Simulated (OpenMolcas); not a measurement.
# A workflow on F

Aim: a series of 9 runs (ROHF/6-31G*, CASSCF(7,4)/6-31G*, CASPT2(7,4)/6-31G*, CASPT2[IPEA 0](7,4)/6-31G*, SC-NEVPT2(7,4)/6-31G*, PC-NEVPT2(7,4)/6-31G*, MC-PDFT[tPBE](7,4)/6-31G*, MC-PDFT[ftPBE](7,4)/6-31G*, and more) of F. 

The calculation is run with OpenMolcas 26.06.

70 further runs of the same task are left out: 70 set aside as unsound or not needed.

### 1 The energy at ROHF/6-31G(d) (spherical functions) (run 1)

Input file step1.inp:

```
* F Hartree-Fock
>>> EXPORT MOLCAS_PRINT=2
&GATEWAY
BasLib=$CurrDir
Coord
1
angstrom
F        0.000000       0.000000       0.000000
Basis=6-31Gs
Group=NoSym
&SEWARD
&SCF
UHF
Spin=2
PrOrbitals=0
&RASSCF
FileOrb=$Project.UnaOrb
Spin=2
Nactel=1 0 0
Inactive=4
Ras2=1
OutOrbitals=Canonical
OrbListing=Few
```

The basis set 6-31G* is read from a file made from the Basis Set Exchange's data (not shown).

Launch:

```sh
$ export MOLCAS_MEM=1860
$ pymolcas step1.inp > step1.log
```

What it wrote:

```text
--- Start Module: gateway ---
[...]
--- Stop Module: gateway /rc=_RC_ALL_IS_WELL_ ---
[...]
      Basis functions           14
[...]
--- Start Module: scf ---
[...]
       Convergence after   9 Iterations
[...]
::    Total SCF energy                                -99.3634120219
[...]
      Total spin, S                                     0.5013122723
[...]
--- Stop Module: scf /rc=_RC_ALL_IS_WELL_ ---
--- Start Module: rasscf ---
[...]
      Number of active orbitals                  1
[...]
      Spin quantum number                      0.5
[...]
      Active orbitals                            1
[...]
      Number of CSFs                             1
[...]
      Number of root(s) required                 1
[...]
      Convergence after  5 iterations
[...]
      printout of CI-coefficients larger than  0.05 for root  1
      energy=     -99.360261
      conf/sym  1     Coeff  Weight
             1  u   1.00000 1.00000
      Natural orbitals and occupation numbers for root  1
      sym 1:   1.000000
      ************************************************************************************************************************
      *                                                    Final results                                                     *
[...]
::    RASSCF root number  1 Total energy:    -99.36026111
[...]
      Total electronic charge=    9.000000
      Total            charge=   -0.000000
[...]
      Dipole Moment (debye):
      Origin of the operator (angstrom)=    0.0000    0.0000    0.0000
                   X=  3.6818E-16               Y=  9.2770E-16               Z=  6.3946E-16           Total=  1.1854E-15
      Quadrupole Moment (debye*angstrom):
[...]
--- Stop Module: rasscf /rc=_RC_ALL_IS_WELL_ ---
[...]
```

Wall time 3.9 s (1 thread of AMD EPYC 7R43 (Zen 3), shared host); peak memory 0.37 GiB.

### 2 The F atom: a single-point energy at CASSCF(7,4)/6-31G(d) (spherical functions) (run 2)

Input file step2.input:

```
* F CASSCF
&GATEWAY
BasLib = $CurrDir
Coord
1
angstrom
F        0.000000       0.000000       0.000000
Basis = 6-31Gs
Group = NoSym
&SEWARD
&RASSCF
FileOrb = $CurrDir/step1.RasOrb
Spin = 2
Nactel = 7 0 0
Inactive = 1
Ras2 = 4
OrbListing = Few
```

The basis set 6-31G* is read from a file made from the Basis Set Exchange's data (not shown).

Run the same way, it converges to -99.36026 Eh (log not shown).

Runs 3 to 8 aren't shown in full; the table further down has their settings and results.

### 3 The F atom: a single-point energy at MRCI(7,4)/6-31G(d) (spherical functions) (run 9)

Input file step9.inp:

```
* F MRCI

&GATEWAY
 BasLib = $CurrDir
 Coord
 1
 angstrom
 F        0.000000       0.000000       0.000000
 Basis = 6-31Gs
 Group = NoSym

&SEWARD

&RASSCF
 FileOrb = $CurrDir/step2.RasOrb
 Spin = 2
 Nactel = 7 0 0
 Inactive = 1
 Ras2 = 4
 OrbListing = Few

&MOTRA
 LumOrb
 Frozen = 1

&GUGA
 Electrons = 7
 Spin = 2
 Inactive = 0
 Active = 4
 CIAll = 1

&MRCI
 SDCI
```

The basis set 6-31G* is read from a file made from the Basis Set Exchange's data (not shown).

Run the same way, it converges to -99.49308 Eh (log not shown).

### 4 Overview of the runs

| run | level | active rule | inactive | energy (Eh) | dipole moment (D) of the reference | wall time |
| --- | --- | --- | --- | --- | --- | --- |
| 1 | ROHF/6-31G* (spherical functions) | – | – | -99.360261 | 0.00 | 3.9 s |
| 2 | CASSCF(7,4)/6-31G* (spherical functions) | full valence | 1 | -99.360261 | 0.00 | 2.8 s |
| 3 | CASPT2(7,4)/6-31G* (spherical functions) | full valence | 1 | -99.487836 | 0.00 | 3.3 s |
| 4 | CASPT2[IPEA 0](7,4)/6-31G* (spherical functions) | full valence | 1 | -99.489791 | 0.00 | 3.3 s |
| 5 | SC-NEVPT2(7,4)/6-31G* (spherical functions) | full valence | 1 | -99.469539 | 0.00 | 2.8 s |
| 6 | PC-NEVPT2(7,4)/6-31G* (spherical functions) | full valence | 1 | -99.469854 | 0.00 | 2.9 s |
| 7 | MC-PDFT[tPBE](7,4)/6-31G* (spherical functions) | full valence | 1 | -99.603299 | 0.00 | 3.6 s |
| 8 | MC-PDFT[ftPBE](7,4)/6-31G* (spherical functions) | full valence | 1 | -99.634097 | 0.00 | 3.3 s |
| 9 | MRCI(7,4)/6-31G* (spherical functions) | full valence | 1 | -99.493076 | 0.00 | 3.3 s |

### 5 Summary of results

| quantity | value |
| --- | --- |
| F atom, run 9: total energy | -99.49308 Eh |
| F atom, run 9: dipole moment (CASSCF density) | 0.00 D |

In words: Active-space methods hold only the correlation inside their space unless a perturbation or CI step follows. All runs together took 29 s, the longest 3.9 s.
